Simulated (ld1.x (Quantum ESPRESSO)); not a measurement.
# A TM potential for Ca, from input to tests

Aim: build the potential from the settings below, then test how well it stands in for the atom: other configurations, scattering, ghost states and the plane-wave cutoff that it needs.

Program: ld1.x (Quantum ESPRESSO) 7.5. Reference atom: LDA (PW92), scalar-relativistic, spherical and spin-unpolarised. All values are calculated.

## Step 1: Starting point

The settings as typed:

| Property | Result |
| --- | --- |
| element | calcium (Ca, Z = 20) |
| type | norm-conserving Troullier–Martins (Kleinman–Bylander form) |
| frozen core | [Ne] |
| valence charge | 10 |
| reference configuration | 3s2 3p6 3d0 4s2 4p0 |
| partial waves | 3s (bound): rc 2.00 bohr; 3d (bound, empty): rc 2.65 bohr; 3p (bound): rc 2.25 bohr |
| occupied shells without a wave | 4s |
| local potential | the p channel |
| core correction | Bessel-smoothed model core inside 1.15 bohr |

The outer shells as boxes (Hund's rule for the drawing; the calculation is spin-unpolarised):

```
[Ne] core
3s [↑↓]
3p [↑↓][↑↓][↑↓]
3d [  ][  ][  ][  ][  ]
4s [↑↓]
4p [  ][  ][  ]
```

An earlier all-electron run gives the scale for the radii.

All-electron outer shells of the reference configuration (LDA (PW92), scalar-relativistic, ld1.x):

```csv
shell,level (eV),outermost node (bohr),outermost maximum (bohr)
2s,-413.12,0.10,0.30
2p,-334.58,–,0.25
3s,-46.83,0.45,0.99
3p,-27.99,0.42,1.04
4s,-3.86,1.43,3.33
3d,-2.13,–,1.27
4p,-1.44,1.63,4.39
```

## Step 2: The generation run

File Ca.in:

```
 &input
   title='Ca', zed=20., rel=1, dft='PW', iswitch=3,
   config='[Ar] 3d0 4s2 4p0',
   nld=3, rlderiv=2.90, eminld=-5.0, emaxld=5.0, deld=0.02
 /
 &inputp
   pseudotype=2, tm=.true., lloc=1,
   nlcc=.true., new_core_ps=.true., rcore=1.15,
   file_pseudopw='Ca.UPF', file_wfcaegen='ae.wfc', file_wfcncgen='nc.wfc', file_beta='beta', file_chi='chi'
 /
3
3S  1  0   2.00   0.00  2.00  2.00  0.0
3D  3  2   0.00   0.00  2.65  2.65  0.0
3P  2  1   6.00   0.00  2.25  2.25  0.0
 &test
   configts(1)='3s2 3p6 3d0 4s2 4p0'
 /
```

Command:

```console
$ ld1.x < Ca.in > Ca.out
```

The output, Ca.out (without the banner and most projector matrices):

```text
     Program LD1 v.7.5
     --------------------------- All-electron run ----------------------------

     Ca
     scalar relativistic calculation

     atomic number is 20.00
     dft =PW   lsd =0 sic =0 latt =0  beta=0.20 tr2=1.0E-14
     Exchange-correlation= PW
                           (   1   4   0   0   0   0   0)
     mesh =1169 r(mesh) =  99.90979 a.u. xmin = -7.00 dx = 0.01250
     1 Ry =  13.60569312 eV, c = 137.03599908

     n l     nl                  e(Ry)          e(Ha)          e(eV)
     1 0     1S 1( 2.00)      -289.4377      -144.7188     -3938.0001
     2 0     2S 1( 2.00)       -30.3635       -15.1817      -413.1162
     2 1     2P 1( 6.00)       -24.5912       -12.2956      -334.5802
     3 0     3S 1( 2.00)        -3.4421        -1.7211       -46.8324
     3 1     3P 1( 6.00)        -2.0569        -1.0284       -27.9855
     3 2     3D 1( 0.00)        -0.1568        -0.0784        -2.1332
     4 0     4S 1( 2.00)        -0.2840        -0.1420        -3.8643
     4 1     4P 1( 0.00)        -0.1058        -0.0529        -1.4390

     final scf error:  7.7E-15 reached in  23 iterations

     Etot =   -1357.382697 Ry,    -678.691348 Ha,  -18468.132423 eV

     Ekin =    1365.738908 Ry,     682.869454 Ha,   18581.824473 eV
     Encl =   -3227.102803 Ry,   -1613.551401 Ha,  -43906.970413 eV
     Eh   =     572.586903 Ry,     286.293451 Ha,    7790.441684 eV
     Exc  =     -68.605705 Ry,     -34.302852 Ha,    -933.428166 eV

     normalization and overlap integrals

     s(1S/1S) =  1.000000  <r> =   0.0770  <r2> =    0.0080  r(max) =   0.0506
     s(2S/2S) =  1.000000  <r> =   0.3655  <r2> =    0.1583  r(max) =   0.3025
     s(2P/2P) =  1.000000  <r> =   0.3284  <r2> =    0.1335  r(max) =   0.2477
     s(3S/3S) =  1.000000  <r> =   1.1584  <r2> =    1.5514  r(max) =   0.9918
     s(3P/3P) =  1.000000  <r> =   1.2738  <r2> =    1.9194  r(max) =   1.0427
     s(3D/3D) =  1.000000  <r> =   2.3254  <r2> =    7.5677  r(max) =   1.2735
     s(4S/4S) =  1.000000  <r> =   3.9733  <r2> =   18.1473  r(max) =   3.3343
     s(4P/4P) =  1.000000  <r> =   5.3445  <r2> =   33.2222  r(max) =   4.3897

     ------------------------ End of All-electron run ------------------------

     --------------------- Generating NC pseudopotential ---------------------

      Generating local pot.: lloc=1, matching radius rcloc =   2.2500

      Computing core charge for nlcc:

       r > 1.15 : true rho core
      Core charge pseudized with two Bessel functions
      Integrated core pseudo-charge :   2.44

      Wfc   3S  rcut= 2.022  Using Troullier-Martins method

      Wfc   3D  rcut= 2.663  Using Troullier-Martins method

     ------------------- End of pseudopotential generation -------------------

     [... the all-electron block is printed once more ...]


     Computing logarithmic derivative in   2.88792
     Computing logarithmic derivative in   2.88792
     Computing the partial wave expansion
     R is outside the sphere for l=    0 j= 0.00
       no projector for channel:   1
     R is outside the sphere for l=    2 j= 0.00

     ---------------------- Testing the pseudopotential ----------------------

     Ca
     scalar relativistic calculation

     atomic number is 20.00   valence charge is 10.00
     dft =PW   lsd =0 sic =0 latt =0  beta=0.20 tr2=1.0E-14
     mesh =1169 r(mesh) =  99.90979 xmin = -7.00 dx = 0.01250

     n l     nl             e AE (Ry)        e PS (Ry)    De AE-PS (Ry)
     1 0     3S   1( 2.00)       -3.44212       -3.44212       -0.00000
     2 1     3P   1( 6.00)       -2.05690       -2.05690        0.00000
     3 2     3D   1( 0.00)       -0.15679       -0.15679        0.00000
     2 0     4S   1( 2.00)       -0.28402       -0.29993        0.01591  !
     3 1     4P   1( 0.00)       -0.10577       -0.10466       -0.00111

     eps = 2.4E-15  iter = 14

     Etot =   -1357.382697 Ry,    -678.691348 Ha,  -18468.132423 eV
     Etotps =   -75.455306 Ry,     -37.727653 Ha,   -1026.621732 eV

     Ekin =      25.038150 Ry,      12.519075 Ha,     340.661389 eV
     Encl =    -149.624080 Ry,     -74.812040 Ha,   -2035.739319 eV
     Ehrt =      57.322209 Ry,      28.661104 Ha,     779.908384 eV
     Ecxc =     -11.463602 Ry,      -5.731801 Ha,    -155.970255 eV
     (Ecc =      -0.949929 Ry,      -0.474965 Ha,     -12.924446 eV)
     Epseu=       3.272018 Ry,       1.636009 Ha,      44.518069 eV

     ---------------------- End of pseudopotential test ----------------------
```

It took 3.3 s on 1 thread of Intel Xeon Platinum 8259CL at 2.50GHz, shared host. (Generation and the later configuration tests together.)

All-electron and pseudo partial waves u(r) = r·R(r), from the program's wave files:

```
r (bohr)    3s AE   3s PS
   0.132  -0.1946  0.1901
   0.265  -0.5302  0.3738
   0.398  -0.1983  0.5420
   0.530   0.2882  0.6867
   0.663   0.6835  0.8035
   0.795   0.9210  0.8851
   0.928   1.0216  0.9290
   1.060   1.0226  0.9328
   1.193   0.9617  0.8989
   1.325   0.8687  0.8341
   1.458   0.7618  0.7472
   1.590   0.6550  0.6505
   1.723   0.5538  0.5530
   1.855   0.4632  0.4631
   1.988   0.3833  0.3833
   2.120   0.3152  0.3152
   2.252   0.2577  0.2577
   2.385   0.2094  0.2094
   2.518   0.1694  0.1694
   2.650   0.1368  0.1368
   2.782   0.1102  0.1102
   2.915   0.0884  0.0884
   3.048   0.0708  0.0708
   3.180   0.0567  0.0567
   3.312   0.0453  0.0453
   3.445   0.0361  0.0361
```

(Part 1 of 2 ends here.)
